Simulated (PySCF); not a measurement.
# C₅H₉NSi: a tour of settings, part 2 of 2

PySCF 2.14.0. Atoms count from 0. The steps go on from the part before.

## Step 3: Excited states and response: BHandHLYP/3-21G

Job settings and geometry (Å):

```
{"job": {"kind": "uv", "xc": "BHandHLYP", "basis": "3-21G", "nstates": 25, "ntriplets": 2, "tda": false, "scf": {"aux": "def2-qzvpp-jkfit"}, "grid": 3}, "charge": 0, "multiplicity": 1}
C     -2.278925    -0.067140    -0.662366
C     -1.321355    -0.417705     0.474370
Si     0.410967     0.301973     0.210725
C      0.404208     2.130417    -0.109916
N      0.362684     3.257648    -0.314649
C      1.871284    -0.617254    -0.550522
C      1.997037    -0.379623     0.965959
H     -3.267551    -0.479827    -0.469211
H     -1.920940    -0.467134    -1.608478
H     -2.375298     1.011834    -0.765459
H     -1.251185    -1.502341     0.569864
H     -1.735579    -0.046709     1.413897
H      1.761800    -1.647928    -0.857365
H      2.586265    -0.093423    -1.168240
H      2.786697     0.289680     1.273554
H      1.962294    -1.263527     1.586429
```

Level: TDDFT BHandHLYP/3-21G, vertical, gas phase, core orbitals frozen in the response.

What it wrote:

```text
final grid: 191944 points
cycle   1  E = -537.0431620117  dE =  5.909e-01  |g| = 4.332e-01  |ddm| = 3.801e+00
cycle   2  E = -537.0060256260  dE =  3.714e-02  |g| = 6.413e-01  |ddm| = 8.939e-01
cycle   3  E = -537.0965009121  dE = -9.048e-02  |g| = 7.438e-02  |ddm| = 4.904e-01
cycle   4  E = -537.0976178613  dE = -1.117e-03  |g| = 3.708e-02  |ddm| = 9.075e-02
cycle   5  E = -537.0979536003  dE = -3.357e-04  |g| = 5.161e-03  |ddm| = 4.385e-02
cycle   6  E = -537.0979610522  dE = -7.452e-06  |g| = 1.448e-03  |ddm| = 8.340e-03
cycle   7  E = -537.0979616254  dE = -5.733e-07  |g| = 4.561e-04  |ddm| = 2.181e-03
cycle   8  E = -537.0979616787  dE = -5.327e-08  |g| = 1.279e-04  |ddm| = 5.802e-04
cycle   9  E = -537.0979616827  dE = -3.996e-09  |g| = 2.294e-05  |ddm| = 1.609e-04
cycle  10  E = -537.0979616829  dE = -1.814e-10  |g| = 7.112e-06  |ddm| = 3.119e-05
converged SCF energy = -537.0979616829

Static polarisability (au): isotropic 69.874, principal 53.686 71.348 84.588

Singlet excitations
state   eV       nm        f      main configurations
  1   6.6812    185.6   0.00399   H->L+1 0.81, H-4->L+1 0.09
  2   6.9708    177.9   0.28833   H->L 0.84
  3   7.5340    164.6   0.00453   H-1->L 0.43, H-3->L 0.27, H-4->L 0.09
  4   8.0149    154.7   0.00085   H->L+2 0.47, H-4->L+1 0.15, H-1->L 0.15
  5   8.1143    152.8   0.08753   H-3->L+1 0.29, H-4->L 0.16, H-3->L 0.12
  6   8.1421    152.3   0.02143   H->L+2 0.39, H-4->L+1 0.23, H-1->L 0.08
  7   8.3351    148.7   0.00120   H-2->L 0.19, H-3->L 0.18, H-4->L+1 0.17
  8   8.6254    143.7   0.01071   H-2->L+1 0.32, H-7->L+1 0.16, H-2->L 0.14
  9   8.6407    143.5   0.01302   H-2->L+1 0.23, H-2->L 0.16, H-7->L+1 0.12
 10   8.7289    142.0   0.00067   H->L+3 0.65, H-2->L 0.18
 11   9.0738    136.6   0.07946   H-1->L+1 0.71, H-3->L+1 0.10
 12   9.8514    125.9   0.05680   H-1->L+2 0.39, H->L+4 0.21, H-7->L 0.09
 13   9.8646    125.7   0.03625   H-7->L 0.38, H-2->L 0.15, H->L+5 0.11
 14   9.9557    124.5   0.02343   H->L+5 0.77
 15   9.9981    124.0   0.10179   H->L+4 0.54, H-1->L+3 0.10
 16  10.0785    123.0   0.06097   H-6->L 0.80
 17  10.1856    121.7   0.37891   H-1->L+3 0.32, H-1->L+2 0.23, H-7->L+1 0.16
 18  10.3724    119.5   0.00849   H->L+6 0.63, H->L+7 0.22
 19  10.4932    118.2   0.00015   H-5->L 0.65, H-5->L+1 0.10
 20  10.6133    116.8   0.05926   H-7->L+1 0.25, H-1->L+3 0.20, H-2->L+1 0.18
 21  10.7713    115.1   0.01462   H-5->L+1 0.48, H->L+7 0.17, H-5->L 0.09
 22  10.8283    114.5   0.02864   H->L+7 0.32, H-5->L+1 0.23, H->L+6 0.15
 23  10.9924    112.8   0.05830   H-2->L+2 0.19, H->L+8 0.15, H->L+10 0.12
 24  11.1042    111.7   0.00786   H-8->L 0.61, H-6->L+1 0.14
 25  11.1599    111.1   0.02704   H-6->L+1 0.69, H-8->L 0.10

Triplet excitations (Tamm-Dancoff, eV): 5.1535 6.1819
```

It took 67 s on 1 thread, shared host.

The orbitals next to the gap, with their largest atomic shares:

```tsv
orbital	eV	atoms
HOMO−3	-11.15	N4 44 %, C3 44 %
HOMO−2	-10.86	N4 23 %, C1 15 %, C3 13 %
HOMO−1	-9.64	C5 27 %, C6 26 %, C1 17 %
HOMO	-8.02	Si2 33 %, C6 26 %, C5 26 %
LUMO	1.14	Si2 27 %, N4 23 %, C3 16 %
LUMO+1	1.59	N4 35 %, C3 28 %, Si2 17 %
LUMO+2	3.13	Si2 34 %, C1 21 %, C5 10 %
```

With each of the 25 states as a Gaussian band of 0.4 eV half-width at 1/e, the curve within the window shown has maxima at 178 nm (ε 12,000), 152 nm (ε 4,700), 137 nm (ε 3,700), 122 nm (ε 25,000) L/(mol cm). Beyond the last state computed it falls off for lack of states. The curve at chosen wavelengths:

```
 nm  ε (L/mol/cm)
108          1525
112          5749
116          9821
119         18169
123         24862
127         13136
131          4250
135          3521
138          3595
142          2902
146          3211
150          4458
154          4462
157          3369
161          2042
165          2566
169          5499
173          9488
176         11475
180         11237
184          8320
188          4831
192          2275
195          1148
199           403
203           124
```

Leading natural transition orbitals of singlet state 17: the hole lies on C1, C5, C6 about 18 % each; Si2 11 %; the particle on Si2 23 %; C3 15 %; C1, C5, C6 about 7 % each.

Leading natural transition orbitals of singlet state 1: the hole lies on N4 21 %; Si2 19 %; C5, C6 about 16 % each; the particle on N4 35 %; C3 33 %; Si2 9 %.

Further results of this job:

```tsv
property	computed
dipole moment (D)	3.81
polarisability (Å³)	10.35
HOMO–LUMO gap (eV)	9.16
−ε(HOMO) (eV)	8.02
```

The fields below are evaluated on a grid from the run's orbitals.

Frontier orbitals at BHandHLYP/3-21G, with the share of their density that lies nearest to each atom:

```tsv
orbital	energy (eV)	lies on
HOMO	-8.02	Si2 28 %; C5, C6 about 21 % each
LUMO	1.14	C3 21 %; N4 21 %; Si2 19 %
```

ELF in a plane through or near 6 of the atoms.

Ten even steps from '0' (0.00) to '9' (1.00):
```
0000000000000000000000000000
0000000000000000000000000000
0000000000026775000000000000
0000000000168998400000000000
0000000000367367510000000000
0000000001468876400000000000
0000000001574156300452000000
0000000000168885006998200000
0000000000132242018998200000
0000001233316616336774210000
0000002588542277686189983000
0000002466311246655599994000
0000000111000027961138960000
0000000000000039971000100000
0000000000000003420000000000
0000000000000000000000000000
0000000000000000000000000000
0000000000000000000000000000
0000000000000000000000000000
0000000000000000000000000000
```
The map spans 11.7 Å across and 11.8 Å up, centred on the molecule. Atoms in the plane (x, y in Å): C0 (2.3, -0.1), Si2 (-0.4, 0.3), C3 (-0.3, 2.1), N4 (-0.1, 3.3), H7 (3.3, -0.7), H9 (2.5, 0.9).

log10 of the density (e/Å³) in the same plane.

Ten even steps from ' ' (-4.0) to '@' (1.2):
```
                                                        
                        ..::....                        
                    ::==++++++==--..                    
                  ::==++######**++--                    
                ..--++**##@@%%##++==..                  
                ::==++**##%%%%##++==::....              
              ..::==++##%%@@##**++==--==----::          
          ::::----==++**######**++==++****++--::        
        ::--==++++++****####****++++**%%##**==--..      
      ..--==++******####@@@@##******##%%##**++==::..    
      ..--==++**##%%################%%%%%%##**++--::    
        ::==++**####**********##############**++--..    
        ..--==++++++++++====++**##**++++++++++--::..    
          ..----======------==++**++====------::..      
              ..............::------::..                
                              ......                    
                                                        
                                                        
                                                        
                                                        
```
The map spans 11.7 Å across and 11.8 Å up, centred on the molecule. Atoms in the plane (x, y in Å): C0 (2.3, -0.1), Si2 (-0.4, 0.3), C3 (-0.3, 2.1), N4 (-0.1, 3.3), H7 (3.3, -0.7), H9 (2.5, 0.9).

On the surface of density 0.002 e/bohr³ the electrostatic potential runs from -1.94 V near N4 to 1.12 V near H10.

## Step 4: Ultraviolet spectrum: KT3/def2-SVPD

Settings changed since step 3:

```diff
@@ -1,2 +1,2 @@
-{"job": {"kind": "uv", "xc": "BHandHLYP", "basis": "3-21G", "nstates": 25, "ntriplets": 2, "tda": false, "scf": {"aux": "def2-qzvpp-jkfit"}, "grid": 3}, "charge": 0, "multiplicity": 1}
+{"job": {"kind": "uv", "xc": "KT3", "basis": "def2-SVPD", "nstates": 25, "ntriplets": 0, "tda": false, "scf": {"aux": "cc-pvdz-ri", "max_cycle": 65}}, "charge": 0, "multiplicity": 5}
 C     -2.278925    -0.067140    -0.662366
```

With the program's defaults for keys left out, this is: KT3/def2-SVPD.

What it wrote:

```text
NotImplementedError: this response code serves closed shells only; the SCF ended at -545.87660743 Eh with <S^2> = 6.0118
```

It took 2.3 min on 1 thread, shared host.

Diagnosis: The input makes an open shell, and this response code serves closed shells alone. Cure: restore the closed-shell charge and spin, or use an unrestricted response code.

## Step 5: TDDFT and polarisability: KT2/pcseg-1

Settings changed since step 4:

```diff
@@ -1,2 +1,2 @@
-{"job": {"kind": "uv", "xc": "KT3", "basis": "def2-SVPD", "nstates": 25, "ntriplets": 0, "tda": false, "scf": {"aux": "cc-pvdz-ri", "max_cycle": 65}}, "charge": 0, "multiplicity": 5}
+{"job": {"kind": "uv", "xc": "KT2", "basis": "pcseg-1", "nstates": 12, "ntriplets": 5, "tda": false}, "charge": 0, "multiplicity": 1}
 C     -2.278925    -0.067140    -0.662366
```

Method: TDDFT KT2/pcseg-1, vertical, gas phase, core orbitals frozen in the response.

What it wrote:

```text
coarse grid: 13696 points
cycle   1  E = -546.8740417964  dE =  5.713e-01  |g| = 6.096e-01  |ddm| = 4.089e+00
cycle   2  E = -546.5797546570  dE =  2.943e-01  |g| = 1.207e+00  |ddm| = 1.869e+00
cycle   3  E = -546.9506161537  dE = -3.709e-01  |g| = 3.571e-01  |ddm| = 1.398e+00
cycle   4  E = -546.9801529232  dE = -2.954e-02  |g| = 7.854e-02  |ddm| = 2.993e-01
cycle   5  E = -546.9813831876  dE = -1.230e-03  |g| = 3.801e-02  |ddm| = 1.317e-01
cycle   6  E = -546.9818282232  dE = -4.450e-04  |g| = 9.016e-03  |ddm| = 5.498e-02
cycle   7  E = -546.9818498267  dE = -2.160e-05  |g| = 2.186e-03  |ddm| = 1.262e-02
cycle   8  E = -546.9818512270  dE = -1.400e-06  |g| = 3.875e-04  |ddm| = 3.108e-03
final grid: 127312 points
cycle   9  E = -546.9959814529  dE = -5.725e-05  |g| = 1.732e-02  |ddm| = 4.947e-02
cycle  10  E = -546.9958162060  dE =  1.652e-04  |g| = 2.969e-02  |ddm| = 5.193e-02
cycle  11  E = -546.9960504910  dE = -2.343e-04  |g| = 8.073e-03  |ddm| = 3.671e-02
cycle  12  E = -546.9960660760  dE = -1.558e-05  |g| = 1.841e-03  |ddm| = 6.812e-03
cycle  13  E = -546.9960669595  dE = -8.835e-07  |g| = 3.488e-04  |ddm| = 2.154e-03
cycle  14  E = -546.9960669929  dE = -3.338e-08  |g| = 8.953e-05  |ddm| = 4.541e-04
cycle  15  E = -546.9960669952  dE = -2.302e-09  |g| = 1.675e-05  |ddm| = 1.247e-04
cycle  16  E = -546.9960669953  dE = -7.742e-11  |g| = 6.635e-06  |ddm| = 3.229e-05
converged SCF energy = -546.9960669953

Static polarisability (au): isotropic 83.417, principal 65.168 85.071 100.011

Singlet excitations
state   eV       nm        f      main configurations
  1   5.0253    246.7   0.00372   H->L+1 0.96
  2   5.5035    225.3   0.17789   H->L 0.86
  3   6.2218    199.3   0.00277   H-1->L 0.68, H->L+2 0.30
  4   6.3030    196.7   0.00226   H->L+2 0.66, H-1->L 0.30
  5   6.5407    189.6   0.05171   H-1->L+1 0.90
  6   6.7929    182.5   0.02110   H->L+3 0.95
  7   7.0418    176.1   0.00072   H-2->L 0.94
  8   7.1380    173.7   0.01697   H->L+4 0.76, H->L+5 0.14
  9   7.2118    171.9   0.00128   H-4->L 0.84, H-3->L 0.12
 10   7.3175    169.4   0.00081   H-3->L 0.40, H-2->L+1 0.34, H-4->L+1 0.15
 11   7.3938    167.7   0.01161   H-2->L+1 0.48, H-3->L 0.12, H-3->L+1 0.11
 12   7.4448    166.5   0.00886   H->L+5 0.62, H-3->L+1 0.15, H->L+4 0.11

Triplet excitations (Tamm-Dancoff, eV): 4.2526 4.8715 5.6867 5.8154 5.9684
```

Run time: 78 s. Hardware: 1 thread, shared host.

In short: HOMO -6.16 eV, LUMO -1.43 eV; lowest singlet 5.03 eV.

## Step 6: Excited states and response: PBE0/6-311G**

Settings changed since step 5:

```diff
@@ -1,2 +1,2 @@
-{"job": {"kind": "uv", "xc": "KT2", "basis": "pcseg-1", "nstates": 12, "ntriplets": 5, "tda": false}, "charge": 0, "multiplicity": 1}
+{"job": {"kind": "uv", "xc": "PBE0", "basis": "6-311G**", "nstates": 3, "ntriplets": 2, "tda": false}, "charge": 0, "multiplicity": 1}
 C     -2.278925    -0.067140    -0.662366
```

Level: TDDFT PBE0/6-311G**, vertical, gas phase, core orbitals frozen in the response.

What it wrote:

```text
coarse grid: 13696 points
cycle   1  E = -539.7262762883  dE =  6.717e-01  |g| = 5.616e-01  |ddm| = 3.164e+00
cycle   2  E = -539.6015573042  dE =  1.247e-01  |g| = 9.275e-01  |ddm| = 1.099e+00
cycle   3  E = -539.7957079311  dE = -1.942e-01  |g| = 2.268e-01  |ddm| = 7.168e-01
cycle   4  E = -539.8063565711  dE = -1.065e-02  |g| = 5.442e-02  |ddm| = 1.437e-01
cycle   5  E = -539.8069456484  dE = -5.891e-04  |g| = 2.023e-02  |ddm| = 5.701e-02
cycle   6  E = -539.8070590600  dE = -1.134e-04  |g| = 3.784e-03  |ddm| = 2.214e-02
cycle   7  E = -539.8070625212  dE = -3.461e-06  |g| = 1.015e-03  |ddm| = 3.850e-03
final grid: 127312 points
cycle   8  E = -539.8019523337  dE = -3.288e-05  |g| = 8.291e-03  |ddm| = 2.661e-02
cycle   9  E = -539.8019446427  dE =  7.691e-06  |g| = 9.979e-03  |ddm| = 1.296e-02
cycle  10  E = -539.8019690155  dE = -2.437e-05  |g| = 1.427e-03  |ddm| = 7.340e-03
cycle  11  E = -539.8019694330  dE = -4.175e-07  |g| = 5.375e-04  |ddm| = 1.127e-03
cycle  12  E = -539.8019694906  dE = -5.763e-08  |g| = 1.444e-04  |ddm| = 3.921e-04
cycle  13  E = -539.8019694956  dE = -4.934e-09  |g| = 4.162e-05  |ddm| = 1.540e-04
cycle  14  E = -539.8019694960  dE = -4.342e-10  |g| = 1.179e-05  |ddm| = 4.482e-05
converged SCF energy = -539.8019694960

Static polarisability (au): isotropic 81.829, principal 63.825 83.675 97.986

Singlet excitations
state   eV       nm        f      main configurations
  1   5.6149    220.8   0.00418   H->L+1 0.96
  2   5.9399    208.7   0.23134   H->L 0.91
  3   6.8247    181.7   0.00388   H-1->L 0.91

Triplet excitations (Tamm-Dancoff, eV): 4.5007 5.3977
```

It took 61 s on 1 thread, shared host.

Key values: HOMO -7.12 eV, LUMO -0.48 eV; lowest singlet 5.61 eV.

## Step 7: Run by run: electronic excitations

Excitations and ground-state properties, with basis size and wall time:

```tsv
run	lowest singlet (eV)	brightest (eV)	f	gap (eV)	α (Å³)	μ (D)	functions	time
BHandHLYP/3-21G	6.68	10.19	0.379	9.16	10.35	3.81	85	67 s
KT2/pcseg-1	5.03	5.50	0.178	4.72	12.36	4.17	147	78 s
PBE0/6-311G**	5.61	5.94	0.231	6.64	12.13	4.07	188	61 s
```

## Step 8: What came out

The summary covers parts 1 to 2.

```
                                       quantity                                            value
largest coupling of the table (HSE06/6-31++G**)                         ¹J(C,H) C5–H13, 165.0 Hz
               lowest singlet (BHandHLYP/3-21G)                      6.68 eV (186 nm), f = 0.004
       brightest single state of those computed                    state 17, 10.19 eV, f = 0.379
                                 lowest triplet                                          5.15 eV
          surface potential, least and greatest                               -1.94 V and 1.12 V
                    range of the lowest singlet                                  5.03 to 6.68 eV
                  property runs in this session  5, of which 1 failed and 0 gave unsound results
```

**Reading.** Single values in the summary come from the first run of each kind that ended normally (HSE06/6-31++G**; BHandHLYP/3-21G), which need not be the best level. Of the pairs tabulated at HSE06/6-31++G**, C5–H13 (mean over like pairs) couples most strongly (165.0 Hz; Fermi contact 163.5 Hz). Couplings across rotatable bonds belong to this one conformer; where others are populated, the observed values are averages. The lowest singlet, at 6.68 eV, is HOMO→LUMO+1 0.81, HOMO−4→LUMO+1 0.09 and is weak; of the 25 states computed, the strongest absorption comes from state 17 at 10.19 eV. The lowest triplet lies 1.53 eV below the lowest singlet (triplets in Tamm-Dancoff, singlets in full TDDFT). States above −ε(HOMO) lie where TDDFT describes them poorly and they hang on the basis; the brightest is among them. The basis of BHandHLYP/3-21G has no diffuse functions, so Rydberg states are missing and the high states are unreliable. The lowest singlet runs from 5.03 eV (KT2/pcseg-1) to 6.68 eV (BHandHLYP/3-21G), while the orbital gap spans 4.72 to 9.16 eV. The lowest state need not be the same one in every run. The runs solved for a few states only, so the brightest column depends on that window. Couplings from bases without tight functions are rough.
